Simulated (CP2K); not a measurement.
# C2H6FGeN (SMILES [H]/N=[C](/F)[GeH2][CH3]): PM3

What is the vertical singlet–triplet gap of C2H6FGeN at PM3? 

Program for the calculation: CP2K 2026.2.

3 further runs of the same task are left out: 1 that didn't finish, 2 set aside as unsound or not needed.

## 1. The structure to begin with

C2H6FGeN: 11 atoms, total charge 0, spin state singlet. As SMILES, `[H]/N=[C](/F)[GeH2][CH3]`. Geometry: a rough force-field guess. This is one conformer, not always the lowest.

Bond lengths: C1–Ge2 1.883 Å, Ge2–C3 1.929 Å, C3–N4 1.247 Å, C3–F5 1.375 Å, C1–H6 1.150 Å, C1–H7 1.085 Å, C1–H8 1.150 Å, Ge2–H9 1.586 Å, Ge2–H10 1.549 Å, N4–H11 1.044 Å. Some angles: C1–Ge2–C3 108.3°, Ge2–C3–N4 121.7°, Ge2–C3–F5 118.9°, N4–C3–F5 119.0°, C1–Ge2–H9 108.2°, C1–Ge2–H10 110.4°, C3–Ge2–H9 111.4°, C3–Ge2–H10 110.5°, Ge2–C1–H6 112.0°, Ge2–C1–H7 112.7°.

## 2. A single-point energy at PM3

molecule.pdb reads:

```
HETATM    1 C    MOL A   1      -1.120   0.786   0.699  1.00  0.00           C
HETATM    2 Ge   MOL A   1       0.658   0.193   0.517  1.00  0.00          GE
HETATM    3 C    MOL A   1       0.687  -1.259  -0.753  1.00  0.00           C
HETATM    4 N    MOL A   1       0.422  -1.081  -1.958  1.00  0.00           N
HETATM    5 F    MOL A   1       1.162  -2.485  -0.349  1.00  0.00           F
HETATM    6 H    MOL A   1      -1.203   1.683   1.414  1.00  0.00           H
HETATM    7 H    MOL A   1      -1.788   0.005   1.047  1.00  0.00           H
HETATM    8 H    MOL A   1      -1.491   1.201  -0.307  1.00  0.00           H
HETATM    9 H    MOL A   1       1.172  -0.275   1.942  1.00  0.00           H
HETATM   10 H    MOL A   1       1.566   1.352   0.036  1.00  0.00           H
HETATM   11 H    MOL A   1       0.001  -0.177  -2.266  1.00  0.00           H
END
```

molecule.inp reads:

```
&FORCE_EVAL
 METHOD QS
 &DFT
  CHARGE 0
  MULTIPLICITY 1
  &QS
   METHOD PM3
   EPS_DEFAULT 1.0E-10
   &SE
    &COULOMB
     CUTOFF [angstrom] 50
     RC_RANGE [angstrom] 0
    &END
    &EXCHANGE
     CUTOFF [angstrom] 50
     RC_RANGE [angstrom] 0
    &END
   &END
  &END
  &POISSON
   PERIODIC NONE
   POISSON_SOLVER ANALYTIC
  &END
  &SCF
   SCF_GUESS ATOMIC
   EPS_SCF 1.0E-06
   MAX_SCF 50
   &OT ON
    MINIMIZER DIIS
    PRECONDITIONER FULL_SINGLE_INVERSE
   &END
   &OUTER_SCF
    EPS_SCF 1.0E-06
    MAX_SCF 5
   &END
  &END
  &PRINT
   &MOMENTS
    PERIODIC F
    REFERENCE COM
    MAX_MOMENT 1
   &END
   &MO_CUBES
    NLUMO 5
    NHOMO -1
    WRITE_CUBE F
   &END
   &HIRSHFELD OFF
   &END
  &END
 &END
 &SUBSYS
  &CELL
   ABC [angstrom] 11.4 12.2 12.2
   PERIODIC NONE
  &END
  &TOPOLOGY
   COORD_FILE_NAME molecule.pdb
   COORD_FILE_FORMAT PDB
   CONN_FILE_FORMAT OFF
   &CENTER_COORDINATES
   &END
  &END
 &END
&END

&GLOBAL
 PROJECT_NAME molecule
 RUN_TYPE ENERGY
 PRINT_LEVEL MEDIUM
&END
```

The run is started by

```bash
$ OMP_NUM_THREADS=1 cp2k.psmp -i molecule.inp > molecule.out 2>&1
```

Log:

```text
CP2K| version string:                                       CP2K version 2026.2
[...]
 GLOBAL| Method name                                                        CP2K
[...]
 GLOBAL| Run type                                                         ENERGY
[...]
                             - Atoms:                                         11
[...]
                             - Spherical basis functions:                     26
[...]
 Number of electrons:                                                         30
[...]
     1 OT DIIS     0.80E-01    0.0     0.26298105       -31.9382656424 -3.19E+01
[...]
    16 OT DIIS     0.80E-01    0.0     0.00000059       -37.4185861652 -1.54E-10
  *** SCF run converged in    16 steps ***
  Core-core repulsion energy [eV]:                           1965.41769186579768
  Core Hamiltonian energy [eV]:                             -1641.00587586457300
  Two-electron integral energy [eV]:                        -2685.24665502379185
  Electronic energy [eV]:                                   -2983.62920337646892
  Total energy [eV]:                                        -1018.21151151067124
  Atomic reference energy [eV]:                              1018.02380403003463
  Heat of formation [kcal/mol]:                                -4.32863767858261
[...]
 SE_DIPOLE| Moment [Debye]          0.93597824      -3.16278784      -1.27268746
 SE_DIPOLE| Derivative [a.u.]       0.00000000       0.00000000       0.00000000
 *** WARNING in qs_scf_post_se.F:140 :: Printing of MO cube files not ***
 *** implemented for Semi-Empirical method.                           ***
 ENERGY| Total FORCE_EVAL ( QS ) energy [hartree]            -37.418586165192181
[...]
```

Wall time 0.81 s (1 thread of Arm Neoverse V1, shared host).

## 3. The triplet at the same level

molecule.pdb is that of step 2.

run.inp reads:

```
&GLOBAL
 PROJECT_NAME run
 RUN_TYPE ENERGY
 PRINT_LEVEL MEDIUM
&END GLOBAL

&FORCE_EVAL
 METHOD QS
 &DFT
  MULTIPLICITY 3
  UKS T
  &QS
   METHOD PM3
   EPS_DEFAULT 1.0E-10
   &SE
    &COULOMB
     CUTOFF [angstrom] 50
     RC_RANGE [angstrom] 0
    &END COULOMB
    &EXCHANGE
     CUTOFF [angstrom] 50
     RC_RANGE [angstrom] 0
    &END EXCHANGE
   &END SE
  &END QS
  &POISSON
   PERIODIC NONE
   POISSON_SOLVER ANALYTIC
  &END POISSON
  &SCF
   SCF_GUESS ATOMIC
   EPS_SCF 1.0E-06
   MAX_SCF 30
   &OT
    MINIMIZER DIIS
    PRECONDITIONER FULL_ALL
   &END OT
   &OUTER_SCF
    EPS_SCF 1.0E-06
    MAX_SCF 8
   &END OUTER_SCF
  &END SCF
  &PRINT
   &MOMENTS
    PERIODIC F
    REFERENCE COM
    MAX_MOMENT 1
   &END MOMENTS
   &MO_CUBES
    NLUMO 3
    NHOMO -1
    WRITE_CUBE F
   &END MO_CUBES
   &HIRSHFELD OFF
   &END HIRSHFELD
  &END PRINT
 &END DFT
 &SUBSYS
  &CELL
   ABC 11.4 12.2 12.2
   PERIODIC NONE
  &END CELL
  &TOPOLOGY
   COORD_FILE_NAME molecule.pdb
   COORD_FILE_FORMAT PDB
   CONN_FILE_FORMAT OFF
   &CENTER_COORDINATES
   &END CENTER_COORDINATES
  &END TOPOLOGY
 &END SUBSYS
&END FORCE_EVAL
```

The run is started by

```bash
$ OMP_NUM_THREADS=1 cp2k.psmp -i run.inp -o run.out
```

Log:

```text
CP2K| version string:                                       CP2K version 2026.2
[...]
 GLOBAL| Method name                                                        CP2K
[...]
 GLOBAL| Run type                                                         ENERGY
[...]
                             - Atoms:                                         11
[...]
                             - Spherical basis functions:                     26
[...]
 Number of electrons:                                                         16
[...]
     1 OT DIIS     0.15E+00    0.0     0.17708602       -31.9492556094 -3.19E+01
[...]
     4 OT DIIS     0.15E+00    0.0     0.00000086       -37.3309004350 -2.50E-09
  *** SCF run converged in     4 steps ***
  Core-core repulsion energy [eV]:                           1965.41769186579768
  Core Hamiltonian energy [eV]:                             -1631.31851142310484
  Two-electron integral energy [eV]:                        -2699.84928377964025
  Electronic energy [eV]:                                   -2981.24315331292519
  Total energy [eV]:                                        -1015.82546144712740
  Atomic reference energy [eV]:                              1018.02380403003463
  Heat of formation [kcal/mol]:                                50.69498830058916
[...]
 SE_DIPOLE| Moment [Debye]          0.92816796      -0.19851195       3.29203574
 SE_DIPOLE| Derivative [a.u.]       0.00000000       0.00000000       0.00000000
 *** WARNING in qs_scf_post_se.F:140 :: Printing of MO cube files not ***
 *** implemented for Semi-Empirical method.                           ***
 ENERGY| Total FORCE_EVAL ( QS ) energy [hartree]            -37.330900434980080
[...]
```

It took 2.4 s on 1 thread of Arm Neoverse V1, shared host.

## 4. Summary of results

At PM3:

```
                                        quantity          value
                           singlet: total energy   -37.41859 Eh
                          singlet: dipole moment         3.54 D
                      singlet: heat of formation  -4.3 kcal/mol
                           triplet: total energy   -37.33090 Eh
                          triplet: dipole moment         3.43 D
                      triplet: heat of formation  50.7 kcal/mol
vertical energy of the triplet above the singlet       2.386 eV
```

In words: At this shape the triplet lies 2.39 eV (230 kJ/mol) above the singlet.
